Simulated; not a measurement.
# SrPr3Hg: a trial structure relaxed, part 2 of 3

Aim: relax a trial structure of SrPr3Hg and see where it ends.

DFT PBE, scalar-relativistic, plane waves, PAW; 4f electrons in the core of a trivalent norm-conserving potential. Earlier steps stand in the parts before.

### Step 3. Rough relaxation on the coarse mesh

input.yaml reads:

```yaml
crystal:
  lattice:
    - [5.34273936, 0.0, 0.0]
    - [0.0, 5.34273936, 0.0]
    - [0.0, 0.0, 5.34273936]
  atoms:
    - { symbol: Sr, position: [0.0, 0.0, 0.0] }
    - { symbol: Pr, position: [0.0, 0.5, 0.5] }
    - { symbol: Pr, position: [0.5, 0.0, 0.5] }
    - { symbol: Pr, position: [0.5, 0.5, 0.0] }
    - { symbol: Hg, position: [0.5, 0.5, 0.5] }
basis:
  ecutwfc: 660
kpoints:
  mp_grid: { grid: [4, 4, 4] }
hamiltonian:
  xc: pbe
  pseudopotentials:
    kind: paw
    paw: { Pr: "pseudopotentials/pbe/nc/lanthanide_3plus/Pr.nc.paw" }
scf:
  occupations: { method: gaussian, width: 0.1 }
  lower_state_search: "off"
output:
  forces: true
  stress: true
  eigenvalues: true
relax:
  adjacent_minimum: "off"
  f_tol: 0.04
  max_steps: 70
  cell: { stress_tol: 0.4 }
```

Run with:

```bash
$ dft run input.yaml --threads 1 --pin off --max-ram 2560MiB --backend cpu --events-out ev --progress --plain --runs-dir out
```

Log:

```text
Warning: RAYON_NUM_THREADS=1 ignored (pool sized by the plan → 1); use --threads N
Pr: read from a norm-conserving record beside PAW files; such a site has no one-centre terms, and under a hybrid no exact exchange with its core (scaled_semilocal), whatever hamiltonian.pseudopotentials.frozen_core_exchange says
Engine: dft, x86_64-unknown-linux-gnu
Pseudopotentials: kind: paw
Pseudopotential: Sr, paw, valence charge 10, recommended cutoff 420 eV (normal), Sr.paw
Pseudopotential: Pr, nc, valence charge 11, recommended cutoff 653.07327 eV (normal), <dir>
Pseudopotential: Hg, paw, valence charge 20, recommended cutoff 420 eV (normal), Hg.paw
Functional definition: PBE
  parameter kappa = 0.804
  parameter beta = 0.06672455060314922
  exchange = pbe_x(kappa = kappa, mu = beta*pi^2/3)
  correlation = pbe_c(beta = beta)
Crystal: 5 atoms, lattice volume = 152.508 Å³
Basis set: ecut = 660 eV, 5887 PW (Γ), exchange–correlation on 90×90×90 points (8 copies of the dense FFT grid, shifted against one another)
Bands: 38, of which v1, the nominal top of the filled ones, is band 32 counted from 1 (31 counted from 0)
Symmetry: 48 space group operations
Space group: Pm-3m (ITA 221), of the structure as read, at distance tolerance 5.3e-5 Å
k-points: 10 of 64
Non-local potential: Sr, projectors of the file, l = 0: 3, l = 1: 2, l = 2: 2
Non-local potential: Pr, projectors of the file, l = 0: 2, l = 1: 2, l = 2: 2, l = 3: 1
Non-local potential: Hg, projectors of the file, l = 0: 3, l = 1: 2, l = 2: 2, l = 3: 1
PAW form: soft (Blöchl's): semilocal exchange-correlation on the pseudo side does not see the compensation charge
PAW one-centre angular grid: Sr, 110 points (default); XC on 64 Gauss nodes
PAW one-centre angular grid: Hg, 590 points (default); XC on 64 Gauss nodes
Initial density: superposition of atomic densities (chi_scale 0.1, normalization cell, long waves kept (reshape's long-wave potential 0.00 eV rms))
Initial wavefunctions: pseudopotential atomic-orbital guess
Functional: x = pbe(κ = 0.804, μ = 0.2195149727645171), c = pbe(β = 0.06672455060314922)
SCF iter   1: F=—  HF=-20370.386614 eV  |F-HF|=—  |Δ(HF+E_count)|=         —  Δρ=1.28e-1  dr2=5.07e1  ethr=3.10e-3  ⟨swp⟩=7.7  Hψ=1627  notcnv=0
preconditioner: auto → Kerker (q_TF=auto, 2.355 Å⁻¹)  [metal: Δε(μ)=0.045 eV  Ē_g=11.976 eV  σ=0.100 eV  W_gap=0.24  n_scr=32 (ndim 8)  ℏωp=20.6 eV  f_vac=0.000  D(μ)=9.04/eV (n_scr^D=80)]
SCF iter   2: F=—  HF=-20364.235046 eV  |F-HF|=—  |Δ(HF+E_count)|=    6.15e0  Δρ=5.67e-2  dr2=1.32e1  ethr=3.10e-3  ⟨swp⟩=3.0  Hψ=990  notcnv=0  defer=9
preconditioner: auto → Resta (q_TF=auto, 2.355 Å⁻¹)  ε∞=3.9  [insulator: Δε(μ)=0.119 eV  Ē_g=12.134 eV  σ=0.100 eV  W_gap=0.52  n_scr=32 (ndim 8)  ℏωp=20.6 eV  f_vac=0.000  D(μ)=9.11/eV (n_scr^D=80)  ε∞_Penn≈3.9]
SCF iter   3: F=—  HF=-20361.687611 eV  |F-HF|=—  |Δ(HF+E_count)|=    2.55e0  Δρ=1.84e-2  dr2=1.04e0  ethr=3.10e-3  ⟨swp⟩=3.5  Hψ=684  notcnv=0  defer=13
SCF iter   4: F=—  HF=-20361.422578 eV  |F-HF|=—  |Δ(HF+E_count)|=   2.65e-1  Δρ=5.44e-3  dr2=8.33e-2  ethr=1.64e-3  ⟨swp⟩=3.0  Hψ=647  notcnv=0  defer=10
SCF iter   5: F=—  HF=-20361.400870 eV  |F-HF|=—  |Δ(HF+E_count)|=   2.17e-2  Δρ=6.12e-4  dr2=1.02e-3  ethr=1.32e-4  ⟨swp⟩=2.1  Hψ=542  notcnv=0  defer=10
SCF iter   6: F=—  HF=-20361.400921 eV  |F-HF|=—  |Δ(HF+E_count)|=   5.09e-5  Δρ=9.68e-5  dr2=1.91e-5  ethr=1.62e-6  ⟨swp⟩=2.1  Hψ=594  notcnv=0  defer=10
SCF iter   7: F=—  HF=-20361.400854 eV  |F-HF|=—  |Δ(HF+E_count)|=   6.74e-5  Δρ=1.99e-5  dr2=6.08e-7  ethr=3.03e-8  ⟨swp⟩=2.0  Hψ=654  notcnv=0  defer=10
SCF iter   8: F=-20361.400854 eV  HF=-20361.400854 eV  |F-HF|=6.86e-8  |Δ(HF+E_count)|=   2.10e-8  Δρ=6.05e-6  dr2=9.62e-8  ethr=1.59e-10  ⟨swp⟩=12.8  Hψ=2099  notcnv=0
SCF 1 converged in 8 iterations: F = -20361.400854 eV  dr2 = 9.62e-8
relax step   1: F+E_penalty+E_count = -20361.40085381 eV  Δ(F+E_penalty+E_count) = +0.000e0 eV  max|allowed force component| = 1.271e-28 eV/Å  Δτ_max = 0.0000 Å  P = +22.431 GPa  Ω = 152.508 Å³  (8 SCF iters, dr2 threshold 1.00e-7 eV, accepted)
Crystal: 5 atoms, lattice volume = 175.917 Å³
Basis set: ecut = 660 eV, 6763 PW (Γ), exchange–correlation on 90×90×90 points (8 copies of the dense FFT grid, shifted against one another)
Initial density: handed on by an earlier stage of this run
Initial wavefunctions: those handed on with the density
iter 1 solved again at ethr=1.07e-3 eV; its pass at ethr=3.10e-3 eV (dr2=6.72e-1 eV) is discarded
SCF iter   1: F=—  HF=-20363.855818 eV  |F-HF|=—  |Δ(HF+E_count)|=         —  Δρ=1.04e-2  dr2=6.88e-1  ethr=1.07e-3  ⟨swp⟩=1.2  Hψ=2183  notcnv=0
preconditioner: auto → Kerker (q_TF=auto, 2.299 Å⁻¹)  [metal: Δε(μ)=0.098 eV  Ē_g=12.845 eV  σ=0.100 eV  W_gap=0.42  n_scr=32 (ndim 8)  ℏωp=19.2 eV  f_vac=0.000  D(μ)=5.24/eV (n_scr^D=32)]
SCF iter   2: F=—  HF=-20363.720066 eV  |F-HF|=—  |Δ(HF+E_count)|=   1.36e-1  Δρ=5.26e-3  dr2=1.73e-1  ethr=1.07e-3  ⟨swp⟩=2.0  Hψ=546  notcnv=0
preconditioner: auto → Resta (q_TF=auto, 2.299 Å⁻¹)  ε∞=3.3  [insulator: Δε(μ)=0.125 eV  Ē_g=12.669 eV  σ=0.100 eV  W_gap=0.58  n_scr=32 (ndim 8)  ℏωp=19.2 eV  f_vac=0.000  D(μ)=5.89/eV (n_scr^D=32)  ε∞_Penn≈3.3]
SCF iter   3: F=—  HF=-20363.678681 eV  |F-HF|=—  |Δ(HF+E_count)|=   4.14e-2  Δρ=9.20e-4  dr2=1.66e-3  ethr=2.74e-4  ⟨swp⟩=2.3  Hψ=592  notcnv=0  defer=1
SCF iter   4: F=—  HF=-20363.678735 eV  |F-HF|=—  |Δ(HF+E_count)|=   5.38e-5  Δρ=3.69e-4  dr2=1.38e-4  ethr=2.64e-6  ⟨swp⟩=2.0  Hψ=650  notcnv=0  defer=1
SCF iter   5: F=—  HF=-20363.678712 eV  |F-HF|=—  |Δ(HF+E_count)|=   2.27e-5  Δρ=5.32e-5  dr2=5.30e-6  ethr=2.19e-7  ⟨swp⟩=2.0  Hψ=660  notcnv=0  defer=1
SCF iter   6: F=-20363.678714 eV  HF=-20363.678714 eV  |F-HF|=2.53e-8  |Δ(HF+E_count)|=   1.41e-6  Δρ=1.27e-5  dr2=3.04e-7  ethr=7.94e-10  ⟨swp⟩=10.6  Hψ=1939  notcnv=0
SCF 2 converged in 6 iterations: F = -20363.678714 eV  dr2 = 3.04e-7
relax step   2: F+E_penalty+E_count = -20363.67871388 eV  Δ(F+E_penalty+E_count) = -2.278e0 eV  max|allowed force component| = 3.383e-29 eV/Å  Δτ_max = 0.0000 Å  P = +9.976 GPa  Ω = 175.917 Å³  energy of the carried Pulay correction = -3.945e-4 eV  (6 SCF iters, dr2 threshold 5.00e-7 eV, accepted)
Crystal: 5 atoms, lattice volume = 200.468 Å³
Basis set: ecut = 660 eV, 7809 PW (Γ), exchange–correlation on 90×90×90 points (8 copies of the dense FFT grid, shifted against one another)
iter 1 solved again at ethr=7.93e-4 eV; its pass at ethr=3.10e-3 eV (dr2=5.00e-1 eV) is discarded
SCF iter   1: F=—  HF=-20364.730159 eV  |F-HF|=—  |Δ(HF+E_count)|=         —  Δρ=8.73e-3  dr2=5.11e-1  ethr=7.93e-4  ⟨swp⟩=1.3  Hψ=2314  notcnv=0
preconditioner: auto → Kerker (q_TF=auto, 2.250 Å⁻¹)  [metal: Δε(μ)=0.084 eV  Ē_g=5.596 eV  σ=0.100 eV  W_gap=0.42  n_scr=32 (ndim 8)  ℏωp=12.6 eV  f_vac=0.000  D(μ)=7.28/eV (n_scr^D=56)]
SCF iter   2: F=—  HF=-20364.624097 eV  |F-HF|=—  |Δ(HF+E_count)|=   1.06e-1  Δρ=4.16e-3  dr2=1.18e-1  ethr=7.93e-4  ⟨swp⟩=2.0  Hψ=534  notcnv=0
preconditioner: auto → Resta (q_TF=auto, 2.250 Å⁻¹)  ε∞=6.5  [insulator: Δε(μ)=0.104 eV  Ē_g=5.374 eV  σ=0.100 eV  W_gap=0.52  n_scr=32 (ndim 8)  ℏωp=12.6 eV  f_vac=0.000  D(μ)=7.67/eV (n_scr^D=80)  ε∞_Penn≈6.5]
SCF iter   3: F=—  HF=-20364.595140 eV  |F-HF|=—  |Δ(HF+E_count)|=   2.90e-2  Δρ=9.92e-4  dr2=1.99e-3  ethr=1.87e-4  ⟨swp⟩=2.1  Hψ=579  notcnv=0
SCF iter   4: F=—  HF=-20364.595095 eV  |F-HF|=—  |Δ(HF+E_count)|=   4.45e-5  Δρ=2.47e-4  dr2=1.10e-4  ethr=3.16e-6  ⟨swp⟩=2.3  Hψ=685  notcnv=0
SCF iter   5: F=—  HF=-20364.595072 eV  |F-HF|=—  |Δ(HF+E_count)|=   2.34e-5  Δρ=5.31e-5  dr2=8.99e-6  ethr=1.74e-7  ⟨swp⟩=2.3  Hψ=591  notcnv=0
SCF iter   6: F=—  HF=-20364.595074 eV  |F-HF|=—  |Δ(HF+E_count)|=   2.03e-6  Δρ=1.84e-5  dr2=8.38e-7  ethr=1.43e-8  ⟨swp⟩=2.7  Hψ=574  notcnv=0
SCF iter   7: F=-20364.595074 eV  HF=-20364.595074 eV  |F-HF|=1.64e-8  |Δ(HF+E_count)|=   2.54e-9  Δρ=3.51e-6  dr2=3.62e-8  ethr=7.94e-10  ⟨swp⟩=9.7  Hψ=1776  notcnv=0
SCF 3 converged in 7 iterations: F = -20364.595074 eV  dr2 = 3.62e-8
relax step   3: F+E_penalty+E_count = -20364.59507383 eV  Δ(F+E_penalty+E_count) = -9.164e-1 eV  max|allowed force component| = 2.240e-29 eV/Å  Δτ_max = 0.0000 Å  P = +2.677 GPa  Ω = 200.468 Å³  energy of the carried Pulay correction = -7.526e-4 eV  (7 SCF iters, dr2 threshold 5.00e-7 eV, accepted)
Crystal: 5 atoms, lattice volume = 211.266 Å³
Basis set: ecut = 660 eV, 8217 PW (Γ), exchange–correlation on 90×90×90 points (8 copies of the dense FFT grid, shifted against one another)
iter 1 solved again at ethr=1.08e-4 eV; its pass at ethr=3.10e-3 eV (dr2=6.81e-2 eV) is discarded
SCF iter   1: F=—  HF=-20364.720665 eV  |F-HF|=—  |Δ(HF+E_count)|=         —  Δρ=3.41e-3  dr2=7.68e-2  ethr=1.08e-4  ⟨swp⟩=2.3  Hψ=2089  notcnv=0
preconditioner: auto → Kerker (q_TF=auto, 2.230 Å⁻¹)  [metal: Δε(μ)=0.068 eV  Ē_g=5.217 eV  σ=0.100 eV  W_gap=0.36  n_scr=32 (ndim 8)  ℏωp=12.3 eV  f_vac=0.000  D(μ)=8.82/eV (n_scr^D=80)]
SCF iter   2: F=—  HF=-20364.704366 eV  |F-HF|=—  |Δ(HF+E_count)|=   1.63e-2  Δρ=1.54e-3  dr2=1.69e-2  ethr=1.08e-4  ⟨swp⟩=2.0  Hψ=439  notcnv=0
SCF iter   3: F=—  HF=-20364.700665 eV  |F-HF|=—  |Δ(HF+E_count)|=   3.70e-3  Δρ=4.68e-4  dr2=5.68e-4  ethr=2.68e-5  ⟨swp⟩=2.0  Hψ=524  notcnv=0
SCF iter   4: F=—  HF=-20364.700614 eV  |F-HF|=—  |Δ(HF+E_count)|=   5.03e-5  Δρ=9.21e-5  dr2=2.07e-5  ethr=9.02e-7  ⟨swp⟩=2.1  Hψ=700  notcnv=0
SCF iter   5: F=—  HF=-20364.700565 eV  |F-HF|=—  |Δ(HF+E_count)|=   4.93e-5  Δρ=2.89e-5  dr2=3.21e-6  ethr=3.28e-8  ⟨swp⟩=3.0  Hψ=731  notcnv=0
SCF iter   6: F=-20364.700565 eV  HF=-20364.700565 eV  |F-HF|=4.78e-8  |Δ(HF+E_count)|=   4.58e-7  Δρ=8.73e-6  dr2=2.29e-7  ethr=7.94e-10  ⟨swp⟩=10.2  Hψ=1837  notcnv=0
SCF 4 converged in 6 iterations: F = -20364.700565 eV  dr2 = 2.29e-7
relax step   4: F+E_penalty+E_count = -20364.70056540 eV  Δ(F+E_penalty+E_count) = -1.055e-1 eV  max|allowed force component| = 1.399e-29 eV/Å  Δτ_max = 0.0000 Å  P = +0.540 GPa  Ω = 211.266 Å³  energy of the carried Pulay correction = -8.951e-4 eV  (6 SCF iters, dr2 threshold 5.00e-7 eV, accepted)
Crystal: 5 atoms, lattice volume = 214.491 Å³
Basis set: ecut = 660 eV, 8289 PW (Γ), exchange–correlation on 90×90×90 points (8 copies of the dense FFT grid, shifted against one another)
iter 1 solved again at ethr=8.42e-6 eV; its pass at ethr=3.10e-3 eV (dr2=5.30e-3 eV) is discarded
SCF iter   1: F=—  HF=-20364.707507 eV  |F-HF|=—  |Δ(HF+E_count)|=         —  Δρ=9.69e-4  dr2=6.13e-3  ethr=8.42e-6  ⟨swp⟩=2.3  Hψ=1979  notcnv=0
preconditioner: auto → Kerker (q_TF=auto, 2.224 Å⁻¹)  [metal: Δε(μ)=0.057 eV  Ē_g=5.068 eV  σ=0.100 eV  W_gap=0.30  n_scr=32 (ndim 8)  ℏωp=12.2 eV  f_vac=0.000  D(μ)=9.41/eV (n_scr^D=80)]
SCF iter   2: F=—  HF=-20364.706194 eV  |F-HF|=—  |Δ(HF+E_count)|=   1.31e-3  Δρ=4.32e-4  dr2=1.30e-3  ethr=8.42e-6  ⟨swp⟩=2.0  Hψ=443  notcnv=0
SCF iter   3: F=—  HF=-20364.705906 eV  |F-HF|=—  |Δ(HF+E_count)|=   2.88e-4  Δρ=1.34e-4  dr2=5.11e-5  ethr=2.07e-6  ⟨swp⟩=2.0  Hψ=485  notcnv=0
SCF iter   4: F=—  HF=-20364.705812 eV  |F-HF|=—  |Δ(HF+E_count)|=   9.42e-5  Δρ=2.78e-5  dr2=1.99e-6  ethr=8.12e-8  ⟨swp⟩=2.1  Hψ=652  notcnv=0
SCF iter   5: F=-20364.705812 eV  HF=-20364.705812 eV  |F-HF|=7.43e-8  |Δ(HF+E_count)|=   6.21e-7  Δρ=7.16e-6  dr2=2.41e-7  ethr=7.94e-10  ⟨swp⟩=8.6  Hψ=1736  notcnv=0
SCF 5 converged in 5 iterations: F = -20364.705812 eV  dr2 = 2.41e-7
relax step   5: F+E_penalty+E_count = -20364.70581221 eV  Δ(F+E_penalty+E_count) = -5.247e-3 eV  max|allowed force component| = 1.593e-29 eV/Å  Δτ_max = 0.0000 Å  P = -0.009 GPa  Ω = 214.491 Å³  energy of the carried Pulay correction = -9.361e-4 eV  (5 SCF iters, dr2 threshold 5.00e-7 eV, accepted)
Basis set: ecut = 660 eV, 8289 PW (Γ), exchange–correlation on 108×108×108 points (8 copies of the dense FFT grid, shifted against one another)
Initial wavefunctions: pseudopotential atomic-orbital guess (no wavefunctions were taken with the density)
iter 1 solved again at ethr=5.82e-7 eV; its pass at ethr=3.10e-3 eV (dr2=3.67e-4 eV) is discarded
SCF iter   1: F=—  HF=-20364.728826 eV  |F-HF|=—  |Δ(HF+E_count)|=         —  Δρ=5.75e-4  dr2=4.29e-5  ethr=5.82e-7  ⟨swp⟩=4.4  Hψ=2863  notcnv=0
preconditioner: auto → Kerker (q_TF=auto, 2.224 Å⁻¹)  [metal: Δε(μ)=0.057 eV  Ē_g=5.024 eV  σ=0.100 eV  W_gap=0.30  n_scr=32 (ndim 8)  ℏωp=12.2 eV  f_vac=0.000  D(μ)=9.51/eV (n_scr^D=80)]
SCF iter   2: F=—  HF=-20364.729965 eV  |F-HF|=—  |Δ(HF+E_count)|=   1.14e-3  Δρ=2.98e-4  dr2=1.18e-5  ethr=6.81e-8  ⟨swp⟩=2.0  Hψ=541  notcnv=0
SCF iter   3: F=—  HF=-20364.730353 eV  |F-HF|=—  |Δ(HF+E_count)|=   3.87e-4  Δρ=7.73e-6  dr2=3.33e-8  ethr=1.88e-8  ⟨swp⟩=2.0  Hψ=656  notcnv=0
SCF iter   4: F=—  HF=-20364.730582 eV  |F-HF|=—  |Δ(HF+E_count)|=   2.30e-4  Δρ=1.24e-6  dr2=3.77e-9  ethr=5.08e-12  ⟨swp⟩=9.4  Hψ=1947  notcnv=0
SCF iter   5: F=-20364.730582 eV  HF=-20364.730582 eV  |F-HF|=1.42e-10  |Δ(HF+E_count)|=  4.66e-10  Δρ=4.72e-7  dr2=6.55e-10  ethr=5.08e-12  ⟨swp⟩=4.7  Hψ=1348  notcnv=0
SCF 6 converged in 5 iterations: F = -20364.730582 eV  dr2 = 6.55e-10
relax step   6: F+E_penalty+E_count = -20364.73058248 eV  Δ(F+E_penalty+E_count) = -2.477e-2 eV  max|allowed force component| = 8.809e-30 eV/Å  Δτ_max = 0.0000 Å  P = +0.225 GPa  Ω = 214.491 Å³  stress off target by 2.25e-1 GPa  SCF on the basis re-selected at this cell (its energy is not comparable with the rows above)  (5 SCF iters)
basis re-selected at this cell: Δ(F+E_penalty+E_count) = -2.477e-2 eV, ΔP = +0.234 GPa vs the last step (what re-selecting the basis moved, of the pressure what is left beyond the Pulay correction that the steps carried, after the strain that the cell walked since its last selection, with what the two solves' SCF thresholds leave and, on support functions, any second-order correction that the steps lacked; it is no measure of the basis error at this ecutwfc). The dense FFT grid was sized anew with the basis: this SCF ran on 54×54×54 points, the steps before it on 45×45×45, so part of this shift can come from that change (see relax.cell in the input reference). This SCF's stress stands 2.25e-1 GPa from its target on what of the cell is left free (relax.cell.stress_tol is 4.00e-1 GPa) and its largest allowed force component is 8.81e-30 eV/Å (relax.f_tol is 4.00e-2 eV/Å): within both
SCF converged after 5 iterations
Free energy (F): -20364.730582 eV
Harris-Foulkes:  -20364.730582 eV  (|F-HF|=1.42e-10)
Internal energy: -20364.683029 eV  (E = F + TS)
E sigma→0 (E₀):  -20364.706806 eV
Entropy (-TS):   -0.047554 eV (-9.511 meV/atom)
Fermi energy:    8.160548 eV
--- Per-component energies (eV) ---
  E_band       = -946.493649
  E_kinetic    = 1542.134219
  E_local      = -6842.178941  (includes V_loc(G=0)·N_el)
  E_nonlocal   = 457.570309
  E_hartree    = 2658.958659
  E_xc         = -1089.476161
  E_vxc        = -941.857425  (∫ρ·V_xc dr)
  E_paw        = -12637.363658  (= ΣΔE_a)
  E_vpaw       = -480.077905  (= ΣTr[D̂ρ^β])
  E_aug_tail   = 0.000106  (compensation charges beyond the density's cutoff)
  E_ewald      = -4454.327560
  E_smearing   = -0.047554  (= −TS)
  E_closure    = -0.000000  (closes the sum)
  Σ components = -20364.730582   (vs F -20364.730582, Δ=0.00e0)
--- Forces (eV/Å), atoms counted from 1 ---
  atom   1  Sr     0.00000000     0.00000000     0.00000000
  atom   2  Pr     0.00000000     0.00000000     0.00000000
  atom   3  Pr     0.00000000     0.00000000    -0.00000000
  atom   4  Pr    -0.00000000     0.00000000    -0.00000000
  atom   5  Hg     0.00000000    -0.00000000     0.00000000
  max |Σ_I F_I| component: 1.38e-29 eV/Å
--- Stress (GPa, compression-positive) ---
        0.225121      -0.000000       0.000000
        0.000000       0.225121      -0.000000
        0.000000      -0.000000       0.225121
  P = ⅓ Tr σ = 0.2251 GPa (2.251 kbar)
--- Band table (eV; the first three rows and the last of 10) ---
  k-point 0: bands = ["-107.6497", "-56.0552", "-56.0552", "-56.0552", "-28.8625", "-28.8378", "-28.8378", "-28.1573", "-10.8807", "-10.8807", "-10.8807", "-10.7559", "-10.7559", "-10.7559", "-10.6550", "-10.6550", "-10.6550", "-10.1289", "-10.1289", "-10.1289", "0.1662", "0.1662", "0.4209", "0.4209", "0.4209", "1.8362", "5.4348", "7.1652", "7.1652", "7.9823", "7.9823", "7.9823", "9.0952", "9.0952", "9.0952", "9.6923", "9.6923", "9.6923"]
  k-point 1: bands = ["-107.6497", "-56.0552", "-56.0552", "-56.0552", "-28.8591", "-28.8404", "-28.8378", "-28.1574", "-10.8618", "-10.8618", "-10.8618", "-10.7632", "-10.7632", "-10.7574", "-10.7068", "-10.6662", "-10.6662", "-10.1356", "-10.1316", "-10.1316", "0.1669", "0.2956", "0.4222", "0.4561", "0.4561", "2.1568", "5.6874", "7.0310", "7.4900", "7.9879", "7.9879", "8.1563", "8.4996", "8.7212", "8.7212", "9.3242", "9.9324", "9.9324"]
  k-point 2: bands = ["-107.6497", "-56.0553", "-56.0552", "-56.0552", "-28.8542", "-28.8445", "-28.8378", "-28.1574", "-10.8335", "-10.8335", "-10.8073", "-10.7936", "-10.7807", "-10.7807", "-10.7588", "-10.6767", "-10.6767", "-10.1423", "-10.1344", "-10.1344", "0.1676", "0.4013", "0.4234", "0.4919", "0.4919", "2.6285", "5.8729", "6.8066", "7.9214", "7.9961", "7.9962", "7.9962", "8.4449", "8.4449", "8.5906", "8.7207", "9.2739", "9.8970"]
  k-point 9: bands = ["-107.6497", "-56.0553", "-56.0553", "-56.0553", "-28.8443", "-28.8443", "-28.8443", "-28.1574", "-11.0088", "-10.8803", "-10.8803", "-10.8803", "-10.7011", "-10.7011", "-10.6864", "-10.6864", "-10.6864", "-10.1269", "-10.1269", "-10.1269", "0.5588", "0.5588", "0.5588", "0.6549", "0.6549", "4.1140", "6.0213", "6.0213", "6.0213", "6.6619", "8.7154", "8.7154", "8.7154", "8.7725", "8.7725", "8.7725", "9.0498", "9.0498"]
--- Relaxed structure (5 steps of the walk, 5 accepted, 1 SCFs on fresh bases) ---
  F+E_penalty+E_count = -20364.73058248 eV   max|allowed force component| = 8.809e-30 eV/Å   (the final SCF, on the basis selected at the relaxed cell)
  cell:  # Å, volume = 214.4912 Å³
    - [5.985996738468289, 8.634585917336108e-33, -6.098778157226247e-33]
    - [9.533353224716817e-33, 5.9859967384682875, 0.0]
    - [-4.814824860968089e-33, 0.0, 5.985996738468289]
  atoms:
    - { symbol: Sr, position: [1.3457775074893851e-34, 8.050633303709826e-35, 3.6047611808096414e-36] }
    - { symbol: Pr, position: [-2.2589836732795493e-34, 0.5, 0.5] }
    - { symbol: Pr, position: [0.5, 8.050633303728945e-35, 0.5] }
    - { symbol: Pr, position: [0.5, 0.5, -8.411109421816278e-36] }
    - { symbol: Hg, position: [0.5, 0.5, 0.5] }
```

Run time: 1.7 min. Hardware: 1 thread of Intel Xeon at 2.50GHz (Skylake/Cascade Lake), shared host; peak memory 0.59 GiB.

Relaxation path:

| step | E - E(step 1) (eV/cell) | largest force component (eV/Å) | pressure (GPa) | volume (Å³) |
| --- | --- | --- | --- | --- |
| 1 | 0.0000 | 0.0000 | 22.43 | 152.51 |
| 2 | -2.2779 | 0.0000 | 9.98 | 175.92 |
| 3 | -3.1942 | 0.0000 | 2.68 | 200.47 |
| 4 | -3.2997 | 0.0000 | 0.54 | 211.27 |
| 5 | -3.3050 | 0.0000 | -0.01 | 214.49 |
| 6 | -3.3297 | 0.0000 | 0.23 | 214.49 |

Step 1 is the start. Step 6 repeats the geometry before it on a plane-wave basis chosen anew for that cell, so its energy need not be comparable with the rows above.

|  | before | after | change |
| --- | --- | --- | --- |
| a (Å) | 5.343 | 5.986 | +12.0 % |
| b (Å) | 5.343 | 5.986 | +12.0 % |
| c (Å) | 5.343 | 5.986 | +12.0 % |
| volume (Å³/atom) | 30.50 | 42.90 | +40.6 % |
| shortest distance (Å) | 2.671 | 2.993 | +12.0 % |
| space group (0.01 Å) | Pm-3m | Pm-3m | same |

The run keeps the 48 symmetry operations of the start, so it could not have lowered the symmetry.

(Part 2 of 3 ends here.)
